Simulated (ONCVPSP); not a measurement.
# Nickel: generating and testing an ONCV potential

Do these settings give a usable potential? It is generated, then checked for transferability, scattering, ghosts and hardness.

Program: ONCVPSP 4.0.1.1 (patched build). Reference atom: PBEsol, scalar-relativistic, spherical and spin-unpolarised. All values are calculated.

## 1. The atom and the settings

The settings as typed:

- element: nickel (Ni, Z = 28)
- type: optimised norm-conserving Vanderbilt (ONCV)
- frozen core: [Ne]
- valence charge: 18
- reference configuration: 3s2 3p6 3d8 4s2
- partial waves: 3s+4s: rc 1.25 bohr, ncon 4, nbas 8, qcut 10.4 1/bohr, 2 projectors; 3p: rc 1.20 bohr, ncon 3, nbas 8, qcut 12.2 1/bohr, 2 projectors, debl 1.4 Ha; 3d: rc 0.80 bohr, ncon 3, nbas 6, qcut 13.9 1/bohr, 1 projector
- local potential: polynomial inside 0.80 bohr (lpopt 5, dvloc0 -1 Ha)
- core correction: Teter function, fcfact 2.25, rcfact 1.5

The outer shells as boxes (Hund's rule for the drawing; the calculation is spin-unpolarised):

```
[Ne] core
3s [↑↓]
3p [↑↓][↑↓][↑↓]
3d [↑↓][↑↓][↑↓][↑ ][↑ ]
4s [↑↓]
```

The nodes and maxima of the atom's own shells, from an earlier all-electron run, set the scale for the radii.

All-electron outer shells of the reference configuration (PBEsol, scalar-relativistic, ld1.x):

| shell | level (eV) | outermost node (bohr) | outermost maximum (bohr) |
| --- | --- | --- | --- |
| 2p | -844.17 | – | 0.16 |
| 3s | -110.78 | 0.30 | 0.64 |
| 3p | -71.25 | 0.27 | 0.65 |
| 3d | -8.90 | – | 0.63 |
| 4s | -5.66 | 0.92 | 2.24 |
| 4p | -1.19 | 1.00 | 3.14 |

## 2. Generating the potential

Ni.dat

```
# ATOM AND REFERENCE CONFIGURATION
# atsym  z   nc   nv     iexc    psfile
  Ni 28.00    3    4  -116133      upf
#
#   n    l    f
    1    0    2.00
    2    0    2.00
    2    1    6.00
    3    0    2.00
    3    1    6.00
    3    2    8.00
    4    0    2.00
#
# PSEUDOPOTENTIAL AND OPTIMIZATION
# lmax
    2
#
#   l,   rc,      ep,       ncon, nbas, qcut
    0    1.25    0.00    4    8   10.40
    1    1.20    0.00    3    8   12.20
    2    0.80    0.00    3    6   13.90
#
# LOCAL POTENTIAL
# lloc, lpopt,  rc(5),   dvloc0
    4    5    0.80   -1.00
#
# VANDERBILT-KLEINMAN-BYLANDER PROJECTORs
# l, nproj, debl
    0    2    1.90
    1    2    1.40
    2    1    4.00
#
# MODEL CORE CHARGE
# icmod, fcfact, rcfact
    3    2.25    1.50
#
# LOG DERIVATIVE ANALYSIS
# epsh1, epsh2, depsh
   -6.00    5.00    0.04
#
# OUTPUT GRID
# rlmax, drl
    6.00    0.01
#
# TEST CONFIGURATIONS
# ncnf
    4
# nvcnf
#   n    l    f
    4
    3    0    2.00
    3    1    6.00
    3    2    8.00
    4    0    1.00
#
    4
    3    0    2.00
    3    1    6.00
    3    2    8.00
    4    0    0.00
#
    4
    3    0    2.00
    3    1    6.00
    3    2    7.00
    4    0    0.00
#
    4
    3    0    2.00
    3    1    6.00
    3    2    9.00
    4    0    1.00
#
```

Started as:

```sh
oncvpsp.x < Ni.dat > Ni.out
```

Output in Ni.out (without the consistency checks and plot data):

```text
ONCVPSP  (Optimized Norm-Conservinng Vanderbilt PSeudopotential)
scalar-relativistic version 4.0.1.1, modified

#   n    l    f        energy (Ha)
    1    0    2.00    -3.0150409E+02
    2    0    2.00    -3.6045957E+01
    2    1    6.00    -3.1022624E+01
    3    0    2.00    -4.0709978E+00
    3    1    6.00    -2.6185621E+00
    3    2    8.00    -3.2709799E-01
    4    0    2.00    -2.0809704E-01

Reference configufation results
  iterations    31
  all-electron total energy (Ha)   -1.51923584D+03

Begin loop to  construct optimized pseudo wave functions
and semi-local pseudopoentials for all angular momenta

Calculating optimized projector #   1

 for l=   0

    Fraction of norm inside rc  0.948420
    Optimizing pswf for qcut=  10.38 a_B^-1,  ecut=  53.92 Ha
    Residual kinetic energy error=  8.60D-07 Ha

    Energy error per electron        Cutoff
         Ha          eV             Ha
         0.01000     0.27211       25.02
         0.00100     0.02721       35.46
         0.00010     0.00272       42.71
         0.00001     0.00027       48.20

Calculating optimized projector #   2

 for l=   0

    Fraction of norm inside rc  0.039406
    Optimizing pswf for qcut=  10.38 a_B^-1,  ecut=  53.92 Ha
    Residual kinetic energy error=  8.27D-07 Ha

    Energy error per electron        Cutoff
         Ha          eV             Ha
         0.01000     0.27211        9.07
         0.00100     0.02721       29.76
         0.00010     0.00272       39.93
         0.00001     0.00027       47.13

WARNING wellstate: negative energy specified for n= 4 l=  1
WARNING scattering state with energy  0.25000000
WARNING will be used for the first projector

   Wellstate for l =  1  n =  4
     eigenvalue =   0.2500
     asymptotic potential =   0.7500
     half-point radius =  3.1182

Calculating optimized projector #   1

 for l=   1

    Fraction of norm inside rc  0.901164
    Optimizing pswf for qcut=  12.19 a_B^-1,  ecut=  74.28 Ha
    Residual kinetic energy error=  6.74D-09 Ha

    Energy error per electron        Cutoff
         Ha          eV             Ha
         0.01000     0.27211       33.37
         0.00100     0.02721       42.80
         0.00010     0.00272       50.93
         0.00001     0.00027       58.20

Calculating optimized projector #   2

 for l=   1

    Fraction of norm inside rc  0.048099
    Optimizing pswf for qcut=  12.19 a_B^-1,  ecut=  74.28 Ha
    Residual kinetic energy error=  1.57D-09 Ha

    Energy error per electron        Cutoff
         Ha          eV             Ha
         0.01000     0.27211       24.72
         0.00100     0.02721       35.14
         0.00010     0.00272       44.35
         0.00001     0.00027       52.21

Calculating optimized projector #   1

 for l=   2

    Fraction of norm inside rc  0.448422
    Optimizing pswf for qcut=  13.93 a_B^-1,  ecut=  96.96 Ha
    Residual kinetic energy error=  1.42D-03 Ha

    Energy error per electron        Cutoff
         Ha          eV             Ha
         0.01000     0.27211       82.03
         0.00100     0.02721      103.55
         0.00010     0.00272      280.80

Construct Vanderbilt / Kleinmman-Bylander projectors

B matrix Hermiticity error, ll=   0
   1   2    4.1561E-04

  Orthonormal projector coefficients  1.7821E+01  2.9992E+00

B matrix Hermiticity error, ll=   1
   1   2    3.4326E-04

  Orthonormal projector coefficients  7.4112E+00  1.1602E+00

Model core correction analysis
  based on d2Exc/dn_idn_j

d2excae - all-electron derivatives

   -4.268881D-02   -3.978022D-02   -2.924154D-02   -1.881640D-03
   -3.978040D-02   -3.827555D-02   -2.886828D-02   -2.273744D-03
   -2.924192D-02   -2.886851D-02   -2.659900D-02   -6.760615D-03
   -1.881595D-03   -2.273618D-03   -6.759041D-03   -3.281334D-02

d2excps - pseudofunction derivatives with no core correction

   -4.853435D-02   -4.149301D-02   -3.248742D-02   -2.347972D-03
   -4.149374D-02   -3.990938D-02   -3.227273D-02   -2.369957D-03
   -3.248795D-02   -3.227292D-02   -2.878698D-02   -6.900757D-03
   -2.348095D-03   -2.369830D-03   -6.899187D-03   -3.284651D-02

rms 2nd derivative error    2.401080E-03

rmatch, rhocmatch    0.3625   72.9482

Teter function model core charge with specified parameters

d2excps - pseudofunction derivatives with core correction

   -4.042747D-02   -3.838262D-02   -3.050192D-02   -1.839060D-03
   -3.838260D-02   -3.785681D-02   -3.067176D-02   -2.179672D-03
   -3.050209D-02   -3.067194D-02   -2.744297D-02   -6.783476D-03
   -1.838998D-03   -2.179538D-03   -6.781903D-03   -3.281475D-02

rms 2nd derivative error    1.107143E-03

Pseudoatom total energy -170.236294

Diagnostic tests using Vanderbilt-Kleinman-Bylander pseudopotentials
  1 or more projectors used as specified by nproj input data

   l    rcore       rmatch      e in        delta e   norm test  slope test

   0   1.2503915   1.2883561  -4.0709978   0.0000063   1.0002178   1.0002021
   0   1.2503915   1.2883561  -0.2080970   0.0000060   1.0000475   1.0000383

   1   1.2063078   1.2429339  -2.6185621   0.0000019   1.0001808   1.0001937
   1   1.2063078   1.2429339   0.2500000   0.0000585   1.0003569   1.0003569

   2   0.8031477   0.8275330  -0.3270980  -0.0001820   0.9999519   0.9994342

 Testing for bound ghosts
   n   l    E NL Schr. Eq   E Basis Diag.   E Cutoff

   1   0       -4.070991       -4.070990    168.95
   2   0       -0.208091       -0.048317    168.95

   2   1       -2.618560       -2.618528    208.71

   3   2       -0.327280       -0.262576    188.56

 Testing for highly-localized positive-energy ghosts
       l    <radius>/rc     E Basis Diag.   E Cutoff

Test configuration 0

   n   l     f        eae           eps        diff
   1   0  2.0000 -301.50409289
   2   0  2.0000  -36.04595739
   2   1  6.0000  -31.02262425
   3   0  2.0000   -4.07099776   -4.07099143    6.33D-06
   3   1  6.0000   -2.61856205   -2.61856016    1.89D-06
   3   2  8.0000   -0.32709799   -0.32727997   -1.82D-04
   4   0  2.0000   -0.20809704   -0.20809107    5.98D-06

    Total energies and differences
      AE_ref= -1.51923584D+03  AE_tst= -1.51923584D+03  dif=  0.00D+00
      PS_ref= -1.70236294D+02  PS_tst= -1.70236294D+02  dif= -2.27D-13
      PSP excitation error=  2.27D-13

Test configuration 1

   n   l     f        eae           eps        diff
   1   0  2.0000 -301.84076310
   2   0  2.0000  -36.37529413
   2   1  6.0000  -31.35257772
   3   0  2.0000   -4.40592003   -4.40570055    2.19D-04
   3   1  6.0000   -2.95400625   -2.95385175    1.54D-04
   3   2  8.0000   -0.65982914   -0.66010381   -2.75D-04
   4   0  1.0000   -0.48425497   -0.48421679    3.82D-05

    Total energies and differences
      AE_ref= -1.51923584D+03  AE_tst= -1.51889271D+03  dif=  3.43D-01
      PS_ref= -1.70236294D+02  PS_tst= -1.69893142D+02  dif=  3.43D-01
      PSP excitation error= -1.63D-05

Test configuration 2

   n   l     f        eae           eps        diff
   1   0  2.0000 -302.23184236
   2   0  2.0000  -36.75496809
   2   1  6.0000  -31.73320281
   3   0  2.0000   -4.79274460   -4.79230719    4.37D-04
   3   1  6.0000   -3.34120912   -3.34086099    3.48D-04
   3   2  8.0000   -1.04147512   -1.04191201   -4.37D-04

    Total energies and differences
      AE_ref= -1.51923584D+03  AE_tst= -1.51825836D+03  dif=  9.77D-01
      PS_ref= -1.70236294D+02  PS_tst= -1.69258809D+02  dif=  9.77D-01
      PSP excitation error= -6.63D-06

Test configuration 3

   n   l     f        eae           eps        diff
   1   0  2.0000 -302.98356898
   2   0  2.0000  -37.52766068
   2   1  6.0000  -32.50392377
   3   0  2.0000   -5.52157176   -5.52400167   -2.43D-03
   3   1  6.0000   -4.06174897   -4.06276832   -1.02D-03
   3   2  7.0000   -1.72832343   -1.72889733   -5.74D-04

    Total energies and differences
      AE_ref= -1.51923584D+03  AE_tst= -1.51688258D+03  dif=  2.35D+00
      PS_ref= -1.70236294D+02  PS_tst= -1.67882391D+02  dif=  2.35D+00
      PSP excitation error= -6.38D-04

Test configuration 4

   n   l     f        eae           eps        diff
   1   0  2.0000 -301.32116784
   2   0  2.0000  -35.84160652
   2   1  6.0000  -30.82039769
   3   0  2.0000   -3.88529117   -3.88417635    1.11D-03
   3   1  6.0000   -2.43769116   -2.43684166    8.49D-04
   3   2  9.0000   -0.17146183   -0.17152694   -6.51D-05
   4   0  1.0000   -0.16515028   -0.16506736    8.29D-05

    Total energies and differences
      AE_ref= -1.51923584D+03  AE_tst= -1.51929500D+03  dif= -5.92D-02
      PS_ref= -1.70236294D+02  PS_tst= -1.70295576D+02  dif= -5.93D-02
      PSP excitation error=  1.27D-04
```

Run time: 5.2 s. Hardware: 1 thread of Intel Xeon Platinum 8259CL at 2.50GHz, shared host.

The projector energies used in the p channel were -2.619, 0.250 Ha; the program set a typed value aside.

Partial waves on a coarse radial grid (AE all-electron, PS pseudo):

```csv
r (bohr),3p AE,3p PS
0.062,-0.3993,0.0319
0.125,-0.6418,0.1253
0.188,-0.4916,0.2684
0.250,-0.1386,0.4408
0.312,0.2582,0.6252
0.375,0.6153,0.8052
0.438,0.8892,0.9613
0.500,1.0711,1.0797
0.562,1.1760,1.1577
0.625,1.2185,1.1951
0.688,1.2128,1.1941
0.750,1.1740,1.1622
0.812,1.1138,1.1077
0.875,1.0391,1.0367
0.938,0.9578,0.9570
1.000,0.8757,0.8755
1.062,0.7947,0.7946
1.125,0.7156,0.7155
1.188,0.6411,0.6410
1.250,0.5730,0.5729
1.312,0.5105,0.5104
1.375,0.4526,0.4525
1.438,0.4002,0.4002
1.500,0.3539,0.3538
1.562,0.3124,0.3123
1.625,0.2748,0.2747
```

Densities times 4π (e/bohr³); a dash where the program caps the true core:

```csv
r (bohr),pseudo valence,true core,model core
0.062,15.97,–,157.5
0.188,32.67,–,112
0.312,61.52,165.8,55.88
0.438,74.56,20.54,18.03
0.562,61.72,2.417,3.423
0.688,40.81,0.2659,0.2459
0.812,25.31,0.02998,7.253e-05
0.938,14.97,0.003289,0.002933
1.062,8.78,0.0003801,6.109e-05
1.188,5.175,4.277e-05,0.0001563
1.312,3.178,4.976e-06,1.67e-05
1.438,2.025,5.633e-07,1.401e-05
1.562,1.363,1e-07,4.889e-06
```

## 3. The configuration tests of the same run

Energies count from the reference configuration 3s2 3p6 3d8 4s2; the error is all-electron less pseudo.

| valence configuration | charge | ΔE all-electron (eV) | error AE − PS (meV) |
| --- | --- | --- | --- |
| 3s2 3p6 3d8 4s1 | +1 | 9.337 | -0.4 |
| 3s2 3p6 3d8 4s0 | +2 | 26.599 | -0.2 |
| 3s2 3p6 3d7 4s0 | +3 | 64.036 | -17 |
| 3s2 3p6 3d9 4s1 | 0 | -1.610 | +3.5 |

## 4. Logarithmic derivatives

Taken from the files of the generation run. The phase is arctan(r·R′/R) of the radial function R, unwrapped, with energies in Ha. A pole is an energy at which the radial function vanishes at the test radius. The pseudo phase is shifted by a multiple of π to meet the all-electron one at the reference energy. Levels narrower than the energy grid can be missing from the poles. The last column is the largest difference on the grid between −0.5 and +0.5 Ha.

| channel | radius (bohr) | reference (Ha) | poles AE | poles PS | window around the reference with phases within 0.05 rad (Ha) | largest difference near zero (rad) |
| --- | --- | --- | --- | --- | --- | --- |
| s | 1.27 | -0.21 | -3.43 | -3.43 | the whole range | 0.000 |
| p | 1.22 | -2.62 | -1.67 | -1.67 | the whole range | 0.000 |
| d | 0.81 | -0.33 | 4.56 | 4.84 | the whole range | 0.001 |

Phases (rad) along the scan:

```csv
E (Ha),d AE,d PS,p AE,p PS
-5.96,0.904,0.912,1.132,1.132
-5.40,0.834,0.842,1.059,1.059
-4.84,0.744,0.753,0.935,0.935
-4.28,0.627,0.637,0.688,0.688
-3.72,0.474,0.485,0.091,0.091
-3.16,0.274,0.285,-0.810,-0.810
-2.60,0.026,0.035,-1.279,-1.279
-2.04,-0.253,-0.248,-1.486,-1.486
-1.48,-0.527,-0.524,-1.605,-1.605
-0.92,-0.761,-0.761,-1.689,-1.689
-0.36,-0.947,-0.947,-1.760,-1.760
0.20,-1.090,-1.089,-1.829,-1.829
0.76,-1.200,-1.198,-1.905,-1.905
1.32,-1.286,-1.284,-1.999,-1.999
1.88,-1.356,-1.352,-2.127,-2.127
2.44,-1.414,-1.407,-2.317,-2.317
3.00,-1.463,-1.454,-2.619,-2.620
3.56,-1.505,-1.495,-3.069,-3.070
4.12,-1.543,-1.530,-3.557,-3.559
4.68,-1.578,-1.562,-3.917,-3.919
```

## 5. Convergence and ghost test

Read off the output, the cutoffs (Ha) at which the residual kinetic energy of the hardest occupied pseudo-wave falls to 1 and 0.1 mHa per electron: 104 Ha and 281 Ha.

The program's own ghost test: no bound ghost flagged; no localised positive-energy state flagged.

Cutoff (Ha) at which the first wave of each channel reaches a given error (Ha per electron):

```csv
error,s,p,d
1.0e-02,25.0,33.4,82.0
3.2e-03,30.8,38.1,90.5
1.0e-03,35.5,42.8,103.5
3.2e-04,39.4,46.9,200.5
1.0e-04,42.7,50.9,280.8
```

## 6. What came out

| quantity | value |
| --- | --- |
| cutoffs for 1 and 0.1 mHa per electron, occupied waves | 104 Ha and 281 Ha |
| bound ghosts | none found |
| GHOST(+) flags | none at low energy |
| largest test error (AE − PS) | -17 meV, for 3s2 3p6 3d7 4s0 |
| largest phase difference near zero energy, channels read | 0.001 rad |
| rms error of d²Exc/dn², without and with the model core | 2.40 and 1.11 mHa |
| projector energies reset by the program | p: -2.619, 0.250 Ha |

What this shows: By total energies transferability is good: the largest error is 17 meV on 64.0 eV, for 3s2 3p6 3d7 4s0. The potential is very hard: the looser tolerance needs 104 Ha. The tighter tolerance needs 281 Ha, and converged work needs a cutoff nearer that. At the looser tolerance the 3d wave is the slowest; 3p needs 43 Ha. No bound ghost shows below the valence levels. Near zero energy the phases of the channels with partial waves agree within 0.001 rad.
